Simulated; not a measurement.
# ErSbPb4: what a guessed cell relaxes into, part 2 of 3

Where does this trial cell of ErSbPb4 go when cell and atoms are let free?

DFT PBE, scalar-relativistic, plane waves, PAW; 4f electrons in the core of a trivalent norm-conserving potential. The steps go on from the part before.

## (3) Rough relaxation on the coarse mesh

input.yaml reads:

```yaml
crystal:
  lattice:
    - [4.51557974, 0.0, 0.0]
    - [0.0, 4.51557974, 0.0]
    - [0.0, 0.0, 7.93641745]
  atoms:
    - { symbol: Er, position: [0.5, 0.5, 0.5] }
    - { symbol: Sb, position: [0.0, 0.0, 0.0] }
    - { symbol: Pb, position: [0.5, 0.0, 0.0] }
    - { symbol: Pb, position: [0.0, 0.5, 0.0] }
    - { symbol: Pb, position: [0.0, 0.0, 0.2737] }
    - { symbol: Pb, position: [0.0, 0.0, 0.7263] }
basis:
  ecutwfc: 770
kpoints:
  mp_grid: { grid: [4, 4, 2] }
hamiltonian:
  xc: pbe
  pseudopotentials:
    kind: paw
    paw: { Er: "pseudopotentials/pbe/nc/lanthanide_3plus/Er.nc.paw" }
scf:
  occupations: { method: gaussian, width: 0.1 }
  lower_state_search: "off"
output:
  forces: true
  stress: true
  eigenvalues: true
relax:
  adjacent_minimum: "off"
  f_tol: 0.04
  max_steps: 70
  cell: { stress_tol: 0.4 }
```

Command:

```
$ dft run input.yaml --threads 1 --pin off --max-ram 2560MiB --backend cpu --events-out ev --progress --plain --runs-dir out
```

The log of the run:

```text
Warning: RAYON_NUM_THREADS=1 ignored (pool sized by the plan → 1); use --threads N
Er: read from a norm-conserving record beside PAW files; such a site has no one-centre terms, and under a hybrid no exact exchange with its core (scaled_semilocal), whatever hamiltonian.pseudopotentials.frozen_core_exchange says
Engine: dft, x86_64-unknown-linux-gnu
Pseudopotentials: kind: paw
Pseudopotential: Er, nc, valence charge 11, recommended cutoff 761.918815 eV (normal), <dir>
Pseudopotential: Sb, paw, valence charge 15, recommended cutoff 420 eV (normal), Sb.paw
Pseudopotential: Pb, paw, valence charge 14, recommended cutoff 420 eV (normal), Pb.paw
Functional definition: PBE
  parameter kappa = 0.804
  parameter beta = 0.06672455060314922
  exchange = pbe_x(kappa = kappa, mu = beta*pi^2/3)
  correlation = pbe_c(beta = beta)
Crystal: 6 atoms, lattice volume = 161.827 Å³
Basis set: ecut = 770 eV, 7831 PW (Γ), exchange–correlation on 90×90×144 points (8 copies of the dense FFT grid, shifted against one another)
Bands: 50, of which v1, the nominal top of the filled ones, is band 41 counted from 1 (40 counted from 0)
Symmetry: 16 space group operations
Space group: P4/mmm (ITA 123), of the structure as read, at distance tolerance 5.4e-5 Å
k-points: 12 of 32
Non-local potential: Er, projectors of the file, l = 0: 2, l = 1: 2, l = 2: 2, l = 3: 1
Non-local potential: Sb, projectors of the file, l = 0: 2, l = 1: 2, l = 2: 2, l = 3: 2
Non-local potential: Pb, projectors of the file, l = 0: 2, l = 1: 2, l = 2: 2, l = 3: 2
PAW form: soft (Blöchl's): semilocal exchange-correlation on the pseudo side does not see the compensation charge
PAW one-centre angular grid: Sb, 590 points (default); XC on 64 Gauss nodes
PAW one-centre angular grid: Pb, 590 points (default); XC on 64 Gauss nodes
Initial density: superposition of atomic densities (chi_scale 0.1, normalization cell, long waves kept (reshape's long-wave potential 0.17 eV rms))
Initial wavefunctions: pseudopotential atomic-orbital guess
Functional: x = pbe(κ = 0.804, μ = 0.2195149727645171), c = pbe(β = 0.06672455060314922)
SCF iter   1: F=—  HF=-55315.969088 eV  |F-HF|=—  |Δ(HF+E_count)|=         —  Δρ=5.81e-2  dr2=3.68e1  ethr=3.10e-3  ⟨swp⟩=15.2  Hψ=3991  notcnv=0
preconditioner: auto → Kerker (q_TF=auto, 2.436 Å⁻¹)  [metal: Δε(μ)=0.026 eV  Ē_g=14.163 eV  σ=0.100 eV  W_gap=0.14  n_scr=38 (ndim 8)  ℏωp=23.4 eV  f_vac=0.000  D(μ)=5.80/eV (n_scr^D=46)]
SCF iter   2: F=—  HF=-55312.744775 eV  |F-HF|=—  |Δ(HF+E_count)|=    3.22e0  Δρ=2.32e-2  dr2=5.68e0  ethr=3.10e-3  ⟨swp⟩=6.7  Hψ=1562  notcnv=0  defer=27
SCF iter   3: F=—  HF=-55312.125700 eV  |F-HF|=—  |Δ(HF+E_count)|=   6.19e-1  Δρ=9.54e-3  dr2=9.84e-1  ethr=3.10e-3  ⟨swp⟩=4.7  Hψ=969  notcnv=0  defer=25
SCF iter   4: F=—  HF=-55311.984533 eV  |F-HF|=—  |Δ(HF+E_count)|=   1.41e-1  Δρ=2.78e-3  dr2=2.77e-2  ethr=1.20e-3  ⟨swp⟩=4.9  Hψ=1018  notcnv=0  defer=29
SCF iter   5: F=—  HF=-55311.979441 eV  |F-HF|=—  |Δ(HF+E_count)|=   5.09e-3  Δρ=1.24e-3  dr2=5.59e-3  ethr=3.38e-5  ⟨swp⟩=4.5  Hψ=1413  notcnv=0  defer=30
SCF iter   6: F=—  HF=-55311.978670 eV  |F-HF|=—  |Δ(HF+E_count)|=   7.70e-4  Δρ=3.66e-4  dr2=4.03e-4  ethr=6.81e-6  ⟨swp⟩=3.1  Hψ=1199  notcnv=0  defer=30
SCF iter   7: F=—  HF=-55311.978598 eV  |F-HF|=—  |Δ(HF+E_count)|=   7.21e-5  Δρ=1.07e-4  dr2=2.75e-5  ethr=4.92e-7  ⟨swp⟩=3.6  Hψ=1235  notcnv=0  defer=30
SCF iter   8: F=—  HF=-55311.978618 eV  |F-HF|=—  |Δ(HF+E_count)|=   1.97e-5  Δρ=2.92e-5  dr2=2.63e-6  ethr=3.36e-8  ⟨swp⟩=3.7  Hψ=1079  notcnv=0  defer=30
SCF iter   9: F=—  HF=-55311.978618 eV  |F-HF|=—  |Δ(HF+E_count)|=   4.62e-8  Δρ=9.43e-6  dr2=2.60e-7  ethr=3.20e-9  ⟨swp⟩=3.5  Hψ=1047  notcnv=0  defer=30
SCF iter  10: F=-55311.978618 eV  HF=-55311.978618 eV  |F-HF|=1.00e-8  |Δ(HF+E_count)|=   1.66e-8  Δρ=2.77e-6  dr2=2.11e-8  ethr=1.22e-10  ⟨swp⟩=24.5  Hψ=4706  notcnv=0
SCF 1 converged in 10 iterations: F = -55311.978618 eV  dr2 = 2.11e-8
relax step   1: F+E_penalty+E_count = -55311.97861781 eV  Δ(F+E_penalty+E_count) = +0.000e0 eV  max|allowed force component| = 1.932e1 eV/Å  Δτ_max = 0.0000 Å  P = +71.781 GPa  Ω = 161.827 Å³  (10 SCF iters, dr2 threshold 1.00e-7 eV, accepted)
Crystal: 6 atoms, lattice volume = 175.713 Å³
Basis set: ecut = 770 eV, 8545 PW (Γ), exchange–correlation on 90×90×144 points (8 copies of the dense FFT grid, shifted against one another)
Initial density: handed on by an earlier stage of this run
Initial wavefunctions: those handed on with the density
iter 1 solved again at ethr=3.28e-4 eV; its pass at ethr=3.10e-3 eV (dr2=2.69e-1 eV) is discarded
SCF iter   1: F=—  HF=-55321.982992 eV  |F-HF|=—  |Δ(HF+E_count)|=         —  Δρ=9.74e-3  dr2=2.74e-1  ethr=3.28e-4  ⟨swp⟩=2.2  Hψ=4668  notcnv=0
preconditioner: auto → Kerker (q_TF=auto, 2.403 Å⁻¹)  [metal: Δε(μ)=0.094 eV  Ē_g=15.342 eV  σ=0.100 eV  W_gap=0.42  n_scr=38 (ndim 8)  ℏωp=22.4 eV  f_vac=0.000  D(μ)=5.36/eV (n_scr^D=38)]
SCF iter   2: F=—  HF=-55321.955003 eV  |F-HF|=—  |Δ(HF+E_count)|=   2.80e-2  Δρ=5.36e-3  dr2=1.05e-1  ethr=3.28e-4  ⟨swp⟩=2.4  Hψ=727  notcnv=0
SCF iter   3: F=—  HF=-55321.943146 eV  |F-HF|=—  |Δ(HF+E_count)|=   1.19e-2  Δρ=1.03e-3  dr2=2.99e-3  ethr=1.28e-4  ⟨swp⟩=4.1  Hψ=1075  notcnv=0
SCF iter   4: F=—  HF=-55321.942872 eV  |F-HF|=—  |Δ(HF+E_count)|=   2.73e-4  Δρ=3.22e-4  dr2=5.12e-4  ethr=3.64e-6  ⟨swp⟩=3.2  Hψ=1188  notcnv=0  defer=1
SCF iter   5: F=—  HF=-55321.942832 eV  |F-HF|=—  |Δ(HF+E_count)|=   4.06e-5  Δρ=1.26e-4  dr2=5.17e-5  ethr=6.25e-7  ⟨swp⟩=3.0  Hψ=886  notcnv=0  defer=1
SCF iter   6: F=—  HF=-55321.942825 eV  |F-HF|=—  |Δ(HF+E_count)|=   6.54e-6  Δρ=3.76e-5  dr2=4.37e-6  ethr=6.31e-8  ⟨swp⟩=3.0  Hψ=1208  notcnv=0  defer=1
SCF iter   7: F=-55321.942825 eV  HF=-55321.942825 eV  |F-HF|=1.53e-7  |Δ(HF+E_count)|=   2.83e-7  Δρ=1.50e-5  dr2=4.56e-7  ethr=7.32e-10  ⟨swp⟩=16.8  Hψ=3717  notcnv=0
SCF 2 converged in 7 iterations: F = -55321.942825 eV  dr2 = 4.56e-7
relax step   2: F+E_penalty+E_count = -55321.94282482 eV  Δ(F+E_penalty+E_count) = -9.964e0 eV  max|allowed force component| = 8.134e0 eV/Å  Δτ_max = 0.1950 Å  P = +42.726 GPa  Ω = 175.713 Å³  energy of the carried Pulay correction = -3.186e-4 eV  (7 SCF iters, dr2 threshold 6.00e-7 eV, accepted)
Crystal: 6 atoms, lattice volume = 198.560 Å³
Basis set: ecut = 770 eV, 9557 PW (Γ), exchange–correlation on 90×90×144 points (8 copies of the dense FFT grid, shifted against one another)
iter 1 solved again at ethr=9.40e-4 eV; its pass at ethr=3.10e-3 eV (dr2=7.71e-1 eV) is discarded
SCF iter   1: F=—  HF=-55328.019978 eV  |F-HF|=—  |Δ(HF+E_count)|=         —  Δρ=8.25e-3  dr2=7.73e-1  ethr=9.40e-4  ⟨swp⟩=2.0  Hψ=4464  notcnv=0
preconditioner: auto → Kerker (q_TF=auto, 2.354 Å⁻¹)  [metal: Δε(μ)=0.088 eV  Ē_g=14.797 eV  σ=0.100 eV  W_gap=0.45  n_scr=38 (ndim 8)  ℏωp=21.1 eV  f_vac=0.001  D(μ)=8.67/eV (n_scr^D=66)]
SCF iter   2: F=—  HF=-55327.952249 eV  |F-HF|=—  |Δ(HF+E_count)|=   6.77e-2  Δρ=4.65e-3  dr2=2.88e-1  ethr=9.40e-4  ⟨swp⟩=3.2  Hψ=766  notcnv=0  defer=1
SCF iter   3: F=—  HF=-55327.917893 eV  |F-HF|=—  |Δ(HF+E_count)|=   3.44e-2  Δρ=1.02e-3  dr2=1.02e-2  ethr=3.52e-4  ⟨swp⟩=3.4  Hψ=866  notcnv=0
SCF iter   4: F=—  HF=-55327.916131 eV  |F-HF|=—  |Δ(HF+E_count)|=   1.76e-3  Δρ=4.42e-4  dr2=2.94e-3  ethr=1.25e-5  ⟨swp⟩=2.6  Hψ=1067  notcnv=0  defer=6
SCF iter   5: F=—  HF=-55327.915789 eV  |F-HF|=—  |Δ(HF+E_count)|=   3.41e-4  Δρ=1.93e-4  dr2=1.66e-4  ethr=3.59e-6  ⟨swp⟩=2.2  Hψ=696  notcnv=0  defer=6
SCF iter   6: F=—  HF=-55327.915789 eV  |F-HF|=—  |Δ(HF+E_count)|=   7.61e-8  Δρ=6.57e-5  dr2=1.47e-5  ethr=2.03e-7  ⟨swp⟩=2.7  Hψ=1107  notcnv=0  defer=6
SCF iter   7: F=—  HF=-55327.915788 eV  |F-HF|=—  |Δ(HF+E_count)|=   1.03e-6  Δρ=2.71e-5  dr2=3.06e-6  ethr=1.79e-8  ⟨swp⟩=2.8  Hψ=1115  notcnv=0  defer=6
SCF iter   8: F=-55327.915788 eV  HF=-55327.915788 eV  |F-HF|=2.46e-8  |Δ(HF+E_count)|=   1.54e-7  Δρ=9.59e-6  dr2=3.41e-7  ethr=7.32e-10  ⟨swp⟩=13.1  Hψ=3674  notcnv=0
SCF 3 converged in 8 iterations: F = -55327.915788 eV  dr2 = 3.41e-7
relax step   3: F+E_penalty+E_count = -55327.91578815 eV  Δ(F+E_penalty+E_count) = -5.973e0 eV  max|allowed force component| = 4.121e0 eV/Å  Δτ_max = 0.1072 Å  P = +22.869 GPa  Ω = 198.560 Å³  energy of the carried Pulay correction = -7.898e-4 eV  (8 SCF iters, dr2 threshold 6.00e-7 eV, accepted)
[... from here on, the SCF cycles and remarks between the steps are left out ...]
relax step   4: F+E_penalty+E_count = -55331.14846856 eV  Δ(F+E_penalty+E_count) = -3.233e0 eV  max|allowed force component| = 1.756e0 eV/Å  Δτ_max = 0.1039 Å  P = +11.823 GPa  Ω = 222.389 Å³  energy of the carried Pulay correction = -1.222e-3 eV  (9 SCF iters, dr2 threshold 6.00e-7 eV, accepted)
relax step   5: F+E_penalty+E_count = -55332.73578864 eV  Δ(F+E_penalty+E_count) = -1.587e0 eV  max|allowed force component| = 4.841e-1 eV/Å  Δτ_max = 0.0733 Å  P = +5.027 GPa  Ω = 249.735 Å³  energy of the carried Pulay correction = -1.659e-3 eV  (9 SCF iters, dr2 threshold 6.00e-7 eV, accepted)
relax step   6: F+E_penalty+E_count = -55333.20481664 eV  Δ(F+E_penalty+E_count) = -4.690e-1 eV  max|allowed force component| = 4.510e-1 eV/Å  Δτ_max = 0.0035 Å  P = +1.092 GPa  Ω = 277.104 Å³  energy of the carried Pulay correction = -2.043e-3 eV  (7 SCF iters, dr2 threshold 6.00e-7 eV, accepted)
relax step   7: F+E_penalty+E_count = -55333.27394491 eV  Δ(F+E_penalty+E_count) = -6.913e-2 eV  max|allowed force component| = 6.637e-2 eV/Å  Δτ_max = 0.0442 Å  P = -0.068 GPa  Ω = 288.063 Å³  energy of the carried Pulay correction = -2.184e-3 eV  (6 SCF iters, dr2 threshold 6.00e-7 eV, accepted)
relax step   8: F+E_penalty+E_count = -55333.27735205 eV  Δ(F+E_penalty+E_count) = -3.407e-3 eV  max|allowed force component| = 4.038e-2 eV/Å  Δτ_max = 0.0001 Å  P = +0.000 GPa  Ω = 287.400 Å³  energy of the carried Pulay correction = -2.175e-3 eV  (5 SCF iters, dr2 threshold 2.75e-7 eV, accepted)
relax step   9: F+E_penalty+E_count = -55333.27759704 eV  Δ(F+E_penalty+E_count) = -2.450e-4 eV  max|allowed force component| = 1.351e-3 eV/Å  Δτ_max = 0.0038 Å  P = -0.001 GPa  Ω = 287.355 Å³  energy of the carried Pulay correction = -2.175e-3 eV  (4 SCF iters, dr2 threshold 1.02e-7 eV, accepted)
relax step  10: F+E_penalty+E_count = -55333.39072404 eV  Δ(F+E_penalty+E_count) = -1.131e-1 eV  max|allowed force component| = 1.588e-3 eV/Å  Δτ_max = 0.0000 Å  P = +0.405 GPa  Ω = 287.355 Å³  stress off target by 4.55e-1 GPa  SCF on the basis re-selected at this cell (its energy is not comparable with the rows above)  (6 SCF iters)
relax step  11: F+E_penalty+E_count = -55333.39686561 eV  Δ(F+E_penalty+E_count) = -6.142e-3 eV  max|allowed force component| = 3.134e-3 eV/Å  Δτ_max = 0.0005 Å  P = +0.034 GPa  Ω = 291.804 Å³  energy of the carried Pulay correction = -3.878e-5 eV  (6 SCF iters, dr2 threshold 5.17e-7 eV, accepted)
iter 1 solved again at ethr=2.98e-7 eV; its pass at ethr=3.10e-3 eV (dr2=2.45e-4 eV) is discarded
SCF iter   1: F=—  HF=-55333.396800 eV  |F-HF|=—  |Δ(HF+E_count)|=         —  Δρ=4.93e-6  dr2=3.55e-8  ethr=2.98e-7  ⟨swp⟩=4.1  Hψ=4335  notcnv=0
eigensolver tolerance schedule: the retry pair's looser diagonalisation over-reported the residual by 6887.42 of it (diagonalisation noise at 1.96 of the residual, at the tolerance the schedule requests for it); recorded, not acted on — ethr = c·dr2/N_el stays at c = 1.0e-1
preconditioner: auto → LDOS  [metal: Δε(μ)=0.070 eV  Ē_g=13.434 eV  σ=0.100 eV  W_gap=0.35  n_scr=46 (ndim 8)  ℏωp=17.4 eV  f_vac=0.022  D(μ)=5.07/eV (n_scr^D=36)  β→1.0]
SCF iter   2: F=—  HF=-55333.396903 eV  |F-HF|=—  |Δ(HF+E_count)|=   1.03e-4  Δρ=2.11e-6  dr2=2.83e-8  ethr=4.33e-11  ⟨swp⟩=4.2  Hψ=1569  notcnv=0
SCF iter   3: F=-55333.396903 eV  HF=-55333.396903 eV  |F-HF|=6.48e-10  |Δ(HF+E_count)|=   8.72e-9  Δρ=7.71e-7  dr2=2.25e-9  ethr=4.68e-12  ⟨swp⟩=8.3  Hψ=3333  notcnv=0
SCF 12 converged in 3 iterations: F = -55333.396903 eV  dr2 = 2.25e-9
relax step  12: F+E_penalty+E_count = -55333.39690299 eV  Δ(F+E_penalty+E_count) = -3.738e-5 eV  max|allowed force component| = 3.138e-3 eV/Å  Δτ_max = 0.0000 Å  P = +0.034 GPa  Ω = 291.804 Å³  stress off target by 4.05e-2 GPa  SCF on the basis re-selected at this cell (its energy is not comparable with the rows above)  (3 SCF iters)
basis re-selected at this cell: Δ(F+E_penalty+E_count) = -3.738e-5 eV, ΔP = -0.000 GPa vs the last step (what re-selecting the basis moved, of the pressure what is left beyond the Pulay correction that the steps carried, after the strain that the cell walked since its last selection, with what the two solves' SCF thresholds leave and, on support functions, any second-order correction that the steps lacked; it is no measure of the basis error at this ecutwfc). This SCF's stress stands 4.05e-2 GPa from its target on what of the cell is left free (relax.cell.stress_tol is 4.00e-1 GPa) and its largest allowed force component is 3.14e-3 eV/Å (relax.f_tol is 4.00e-2 eV/Å): within both
SCF converged after 3 iterations
Free energy (F): -55333.396903 eV
Harris-Foulkes:  -55333.396903 eV  (|F-HF|=6.48e-10)
Internal energy: -55333.371532 eV  (E = F + TS)
E sigma→0 (E₀):  -55333.384217 eV
Entropy (-TS):   -0.025371 eV (-4.229 meV/atom)
Fermi energy:    5.474431 eV
--- Per-component energies (eV) ---
  E_band       = -903.603041
  E_kinetic    = 1653.388822
  E_local      = -9673.393670  (includes V_loc(G=0)·N_el)
  E_nonlocal   = 1755.137057
  E_hartree    = 4008.902493
  E_xc         = -1326.320980
  E_vxc        = -821.954492  (∫ρ·V_xc dr)
  E_paw        = -46198.360320  (= ΣΔE_a)
  E_vpaw       = -1834.587287  (= ΣTr[D̂ρ^β])
  E_aug_tail   = -0.000003  (compensation charges beyond the density's cutoff)
  E_ewald      = -5552.724931
  E_smearing   = -0.025371  (= −TS)
  E_closure    = 0.000000  (closes the sum)
  Σ components = -55333.396903   (vs F -55333.396903, Δ=0.00e0)
--- Forces (eV/Å), atoms counted from 1 ---
  atom   1  Er     0.00000000     0.00000000     0.00000000
  atom   2  Sb    -0.00000000     0.00000000     0.00000000
  atom   3  Pb    -0.00000000     0.00000000     0.00000000
  atom   4  Pb     0.00000000     0.00000000     0.00000000
  atom   5  Pb     0.00000000     0.00000000     0.00313760
  atom   6  Pb     0.00000000     0.00000000    -0.00313760
  max |Σ_I F_I| component: 1.51e-28 eV/Å
--- Stress (GPa, compression-positive) ---
        0.040530       0.000000       0.000000
        0.000000       0.040530       0.000000
        0.000000       0.000000       0.019724
  P = ⅓ Tr σ = 0.0336 GPa (0.336 kbar)
--- Band table (eV; the first three rows and the last of 12) ---
  k-point 0: bands = ["-48.2666", "-23.8840", "-23.8214", "-23.7497", "-23.7461", "-23.7461", "-21.9856", "-21.8490", "-21.8490", "-12.1321", "-11.9174", "-11.9034", "-11.8525", "-11.8525", "-11.8383", "-11.8112", "-11.8112", "-11.7938", "-11.7860", "-11.4224", "-11.2346", "-11.2346", "-11.1858", "-11.1829", "-11.1645", "-11.1621", "-11.0609", "-11.0609", "-10.9750", "-6.1147", "-3.1656", "-2.3521", "-1.9910", "-0.0973", "1.0154", "1.0154", "3.2901", "4.3976", "5.0517", "5.3783", "5.3783", "5.7951", "5.7951", "5.8755", "6.2191", "6.4004", "6.4303", "6.7223", "6.8192", "6.8192"]
  k-point 1: bands = ["-48.2666", "-23.8840", "-23.8214", "-23.7497", "-23.7461", "-23.7461", "-21.9856", "-21.8490", "-21.8490", "-12.1307", "-11.9174", "-11.9034", "-11.8527", "-11.8527", "-11.8382", "-11.8112", "-11.8112", "-11.7937", "-11.7860", "-11.4241", "-11.2329", "-11.2329", "-11.1858", "-11.1831", "-11.1645", "-11.1619", "-11.0624", "-11.0624", "-10.9753", "-6.1062", "-3.4059", "-2.3520", "-1.5238", "0.1231", "1.0224", "1.0224", "1.8236", "4.2619", "5.1636", "5.1636", "5.7173", "5.9207", "5.9207", "6.2593", "6.4009", "6.6870", "6.8733", "6.8733", "6.9573", "7.5938"]
  k-point 2: bands = ["-48.2666", "-23.8809", "-23.8211", "-23.7486", "-23.7461", "-23.7458", "-21.9856", "-21.8493", "-21.8490", "-12.0970", "-11.9347", "-11.9006", "-11.8543", "-11.8508", "-11.8314", "-11.8133", "-11.8130", "-11.8077", "-11.8000", "-11.4231", "-11.2348", "-11.2346", "-11.1859", "-11.1823", "-11.1647", "-11.1615", "-11.0615", "-11.0609", "-10.9746", "-5.9414", "-3.1603", "-2.9717", "-1.9454", "-0.9410", "1.1572", "3.2662", "3.4447", "3.6047", "4.8891", "5.0848", "5.0864", "5.7174", "5.9995", "6.0675", "6.0828", "6.2364", "6.6834", "6.7739", "7.0231", "7.0682"]
  k-point 11: bands = ["-48.2666", "-23.8716", "-23.8202", "-23.7454", "-23.7454", "-23.7453", "-21.9855", "-21.8496", "-21.8496", "-12.0181", "-12.0181", "-11.8762", "-11.8677", "-11.8677", "-11.8364", "-11.8287", "-11.8019", "-11.7984", "-11.7984", "-11.4221", "-11.2346", "-11.2346", "-11.1868", "-11.1800", "-11.1652", "-11.1599", "-11.0624", "-11.0624", "-10.9773", "-5.0759", "-3.6402", "-3.6402", "-3.2442", "-1.1370", "2.5420", "3.3080", "3.7011", "3.7011", "4.6640", "5.2296", "5.2296", "6.1287", "6.1287", "6.4542", "6.5785", "6.8805", "6.9149", "6.9149", "7.2324", "8.0232"]
--- Relaxed structure (10 steps of the walk, 10 accepted, 2 SCFs on fresh bases) ---
  F+E_penalty+E_count = -55333.39690299 eV   max|allowed force component| = 3.138e-3 eV/Å   (the final SCF, on the basis selected at the relaxed cell)
  cell:  # Å, volume = 291.8043 Å³
    - [5.599351594249105, -2.373889306966969e-33, 0.0]
    - [-2.373889306966969e-33, 5.599351594249105, 0.0]
    - [0.0, 0.0, 9.307137778549139]
  atoms:
    - { symbol: Er, position: [0.5000000000000001, 0.5000000000000001, 0.5] }
    - { symbol: Sb, position: [3.1658346114822716e-35, 5.130033500461349e-36, 0.0] }
    - { symbol: Pb, position: [0.5000000000000001, -5.532661298873755e-36, 0.0] }
    - { symbol: Pb, position: [3.8655739576886343e-35, 0.5000000000000001, 0.0] }
    - { symbol: Pb, position: [-2.607014994720243e-35, 2.0478482850285493e-36, 0.3388327984738675] }
    - { symbol: Pb, position: [-2.8673346919696346e-35, 1.7562902241092306e-36, 0.6611672015261327] }
```

It took 8 min on 1 thread of Intel Xeon at 2.50GHz (Skylake/Cascade Lake), shared host; peak memory 0.91 GiB.

The steps of the relaxation:

```csv
step,energy from step 1 (eV/cell),largest force component (eV/Å),pressure (GPa),volume (Å³)
1,0.0000,19.3176,71.78,161.83
2,-9.9642,8.1337,42.73,175.71
3,-15.9372,4.1213,22.87,198.56
4,-19.1699,1.7555,11.82,222.39
5,-20.7572,0.4841,5.03,249.74
6,-21.2262,0.4510,1.09,277.10
7,-21.2953,0.0664,-0.07,288.06
8,-21.2987,0.0404,0.00,287.40
9,-21.2990,0.0014,0.00,287.36
10,-21.4121,0.0016,0.40,287.36
11,-21.4182,0.0031,0.03,291.80
12,-21.4183,0.0031,0.03,291.80
```

Step 1 is the start. Steps 10, 12 each repeat the geometry before them on a plane-wave basis chosen anew, so the energy can jump there without any move.

|  | before | after | change |
| --- | --- | --- | --- |
| a (Å) | 4.516 | 5.599 | +24.0 % |
| b (Å) | 4.516 | 5.599 | +24.0 % |
| c (Å) | 7.936 | 9.307 | +17.3 % |
| volume (Å³/atom) | 26.97 | 48.63 | +80.3 % |
| shortest distance (Å) | 2.172 | 2.800 | +28.9 % |
| space group (0.01 Å) | P4/mmm | P4/mmm | same |

The run keeps the 16 symmetry operations of the start, so it could not have lowered the symmetry.

(Continued in part 3 of 3.)
